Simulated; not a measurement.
# Cd2SeO (ordered alloy on rocksalt lattice): maximally localised Wannier functions, part 4 of 4

Aim: build maximally localised Wannier functions for Cd2SeO (ordered alloy on rocksalt lattice) from several sets of trial orbitals, and check spreads and centres, and how well the models interpolate the bands. The runs, in order: PBE, anion s p, 4×4×4; PBE, anion s p, 4×4×2; PBE, anion s p, 6×6×4; PBE, anion p, 4×4×4; PBE, metal d and anion p, 4×4×4; PBE, metal d and anion p, disentangled, 4×4×4; PBE, metal d, 4×4×4; HSE06, anion s p, 4×4×4; HSE06, anion p, 4×4×4 (level, trial orbitals, Wannier mesh).

Plane waves, PAW. The steps go on from the part before.

## (9) HSE06, anion s p, 4×4×4

Input file input.yaml:

```yaml
crystal:
  lattice:
    - [3.7675856104, 0.0, 0.0]
    - [0.0, 3.7675856104, 0.0]
    - [0.0, 0.0, 5.1616932571]
  atoms:
    - { symbol: O, position: [0.0, 0.0, 0.0] }
    - { symbol: Cd, position: [0.0, 0.0, 0.5] }
    - { symbol: Se, position: [0.5, 0.5, 0.5] }
    - { symbol: Cd, position: [0.5, 0.5, 0.0] }
kpoints:
  mp_grid: { grid: [4, 4, 4] }
  band_path:
    path:
      - [0.0, 0.0, 0.0]
      - [0.0, 0.5, 0.0]
      - [0.5, 0.5, 0.0]
      - [0.0, 0.0, 0.5]
      - [0.0, 0.5, 0.5]
      - [0.5, 0.5, 0.5]
    npoints: 1
hamiltonian:
  xc: hse06
scf:
  occupations: { method: fermi_dirac, width: 0.02 }
  n_extra_bands: 6
output:
  forces: false
  stress: false
  eigenvalues: true
  wannier:
    kmesh: [4, 4, 4]
    projections:
      - { species: O, l: s, shell: 2 }
      - { species: O, l: p, shell: 2 }
      - { species: Se, l: s, shell: 4 }
      - { species: Se, l: p, shell: 4 }
    minimise: true
    write_hr: true
    conv_tol: 1.0e-08
    max_iter: 3000
  write_density: true
  write_potential: true
  elf: true
  volumetric_format: npy
```

The run is started by

```console
> dft run input.yaml --threads 4 --pin off --max-ram 3686MiB --backend cpu --events-out ev --progress --plain --runs-dir out
```

Output, cut to the lines that bear on the results:

```text
Warning: RAYON_NUM_THREADS=4 ignored (pool sized by the plan → 4); use --threads N
scf.n_extra_bands = 6 over 31 filled bands (N_el = 62.0): the run solves 37 bands
[...]
Pseudopotentials: kind: paw
Pseudopotential: O, paw, valence charge 6, recommended cutoff 420 eV (normal), O.paw
Pseudopotential: Cd, paw, valence charge 20, recommended cutoff 420 eV (normal), Cd.paw
Pseudopotential: Se, paw, valence charge 16, recommended cutoff 420 eV (normal), Se.paw
[...]
Free energy (F): -22553.382531 eV
Frozen-core exchange: fock
[...]
E sigma→0 (E₀):  -22553.382531 eV
Entropy (-TS):   -0.000000 eV (-0.000 meV/atom)
Fermi energy:    11.010680 eV
[...]
--- Band table (eV; the first three rows and the last of 18) ---
[...]
Wannier search: line search 1 of at most 3000: gauge-dependent spread (as the search counts it) 2.3716580 Å², largest recent change 2.4e-1 Å² and fall left 9.0e-4 Å² against conv_tol 1.0e-8 Å², 0 stops escaped
```

Run time: 2.6 min. Hardware: 4 threads of Intel Xeon Platinum 8259CL at 2.50GHz (Skylake/Cascade Lake), shared host; peak memory 1.7 GiB.

wannier.win names the bands that the functions span: 14-15, 26-31 (counted from 1; 31 are filled).

The head of wannier.spreads.toml:

```toml
omega_i_ang2 = 13.161510996210268
omega_d_ang2 = 0.002329780321703299
omega_od_ang2 = 1.4175481417840077
omega_total_ang2 = 14.581388918315978
least_projectability = 0.6882200695696687
b_vectors_match_mmn = true
n_iter = 64
converged = true
rejected_fitted_steps = 0
```

The functions (centres in Å, on-site energies from the top of the filled bands):

```tsv
n	x	y	z	spread (Å²)	on-site (eV)	nearest atoms	distance (Å)
1	0.094	0.093	-0.303	1.326	-6.114	O1	0.33
2	0.169	0.169	0.236	1.269	-6.303	O1	0.34
3	-0.321	0.053	0.033	1.251	-5.718	O1	0.33
4	0.052	-0.321	0.033	1.251	-5.716	O1	0.33
5	1.594	2.178	2.795	2.286	-6.630	Se3	0.46
6	1.839	1.929	2.168	2.528	-5.793	Se3	0.42
7	2.319	1.967	2.670	2.337	-6.008	Se3	0.45
8	1.796	1.449	2.672	2.335	-6.022	Se3	0.45
```

## (10) HSE06, anion p, 4×4×4

input.yaml: that of step 9 with these lines changed.

```diff
@@ -32,7 +32,3 @@
     kmesh: [4, 4, 4]
-    projections:
-      - { species: O, l: s, shell: 2 }
-      - { species: O, l: p, shell: 2 }
-      - { species: Se, l: s, shell: 4 }
-      - { species: Se, l: p, shell: 4 }
+    projections: [{ species: O, l: p, shell: 2 }, { species: Se, l: p, shell: 4 }]
     minimise: true
@@ -41,5 +37 @@
     max_iter: 3000
-  write_density: true
-  write_potential: true
-  elf: true
-  volumetric_format: npy
```

The run is started by

```console
> dft run input.yaml --threads 4 --pin off --max-ram 3686MiB --backend cpu --events-out ev --progress --plain --runs-dir out
```

Output, cut to the lines that bear on the results:

```text
Warning: RAYON_NUM_THREADS=4 ignored (pool sized by the plan → 4); use --threads N
scf.n_extra_bands = 6 over 31 filled bands (N_el = 62.0): the run solves 37 bands
[...]
[... 4 set-up lines as earlier in the session ...]
[...]
Free energy (F): -22553.382531 eV
Frozen-core exchange: fock
[...]
E sigma→0 (E₀):  -22553.382531 eV
Entropy (-TS):   -0.000000 eV (-0.000 meV/atom)
Fermi energy:    11.010680 eV
[...]
--- Band table (eV; the first three rows and the last of 18) ---
[...]
Wannier search: line search 1 of at most 3000: gauge-dependent spread (as the search counts it) 0.1807803 Å², largest recent change 8.3e-2 Å² and fall left 6.0e-5 Å² against conv_tol 1.0e-8 Å², 0 stops escaped
```

Wall time 2.6 min (4 threads of Intel Xeon Platinum 8259CL at 2.50GHz (Skylake/Cascade Lake), shared host); peak memory 1.7 GiB.

wannier.win names the bands that the functions span: 26-31 (counted from 1; 31 are filled).

The head of wannier.spreads.toml:

```toml
omega_i_ang2 = 13.368942684575465
omega_d_ang2 = 0.000000000000000000000000032743574198651014
omega_od_ang2 = 0.18069471524384945
omega_total_ang2 = 13.549637399819314
least_projectability = 0.7207793857624835
b_vectors_match_mmn = true
n_iter = 8
converged = true
rejected_fitted_steps = 0
```

The functions (centres in Å, on-site energies from the top of the filled bands):

```tsv
n	x	y	z	spread (Å²)	on-site (eV)	nearest atoms	distance (Å)
1	0.000	0.000	0.000	1.755	-2.155	O1	0.00
2	0.000	0.000	0.000	1.587	-2.037	O1	0.00
3	0.000	0.000	0.000	1.587	-2.037	O1	0.00
4	1.884	1.884	2.581	2.990	-3.394	Se3	0.00
5	1.884	1.884	2.581	2.815	-3.200	Se3	0.00
6	1.884	1.884	2.581	2.815	-3.200	Se3	0.00
```

## (11) Comparison

```tsv
run	functions	total spread (Å²)	invariant part (Å²)	mean spread (Å²)	largest miss of a band (eV)	time
PBE, anion s p, 4×4×4	8	16.058	14.535	2.007	0.24	5.3 s
PBE, anion s p, 4×4×2	8	14.948	13.368	1.868	0.33	4.6 s
PBE, anion s p, 6×6×4	8	17.070	15.515	2.134	0.12	6.1 s
PBE, anion p, 4×4×4	6	15.026	14.748	2.504	0.23	4.9 s
PBE, metal d and anion p, 4×4×4	16	18.084	17.327	1.130	0.23	5.2 s
PBE, metal d and anion p, disentangled, 4×4×4	16	19.843	19.115	1.240	1.73	8.4 s
PBE, metal d, 4×4×4	10	9.180	9.035	0.918	0.05	5 s
HSE06, anion s p, 4×4×4	8	14.581	13.162	1.823	not checked	2.6 min
HSE06, anion p, 4×4×4	6	13.550	13.369	2.258	not checked	2.6 min
```

## (12) Results

What follows sums up all 4 parts.

| quantity | value |
| --- | --- |
| total spread, PBE, anion s p, 4×4×4 | 16.06 Å² over 8 functions |
| total spread, PBE, anion s p, 4×4×2 | 14.95 Å² over 8 functions |
| total spread, PBE, anion s p, 6×6×4 | 17.07 Å² over 8 functions |
| total spread, PBE, anion p, 4×4×4 | 15.03 Å² over 6 functions |
| total spread, PBE, metal d and anion p, 4×4×4 | 18.08 Å² over 16 functions |
| total spread, PBE, metal d and anion p, disentangled, 4×4×4 | 19.84 Å² over 16 functions |
| total spread, PBE, metal d, 4×4×4 | 9.18 Å² over 10 functions |
| total spread, HSE06, anion s p, 4×4×4 | 14.58 Å² over 8 functions |
| total spread, HSE06, anion p, 4×4×4 | 13.55 Å² over 6 functions |
| centres of the first set | 0.32 to 0.46 Å from the nearest atom |

What this shows: With PBE, anion s p, 4×4×4 the 8 functions move off the atoms, with a mean spread of 2.01 Å²; 91 % of the total is gauge invariant. The total spread goes from 14.95 Å² on 4×4×2 to 17.07 Å² on 6×6×4: finite differences in k understate it on coarse meshes, while the largest miss of a band goes from 0.33 to 0.12 eV. On one set and mesh the functional gives 16.06 (PBE), 14.58 (HSE06) Å². The disentangled models miss some band by up to 1.7 eV, which may lie outside their frozen windows.
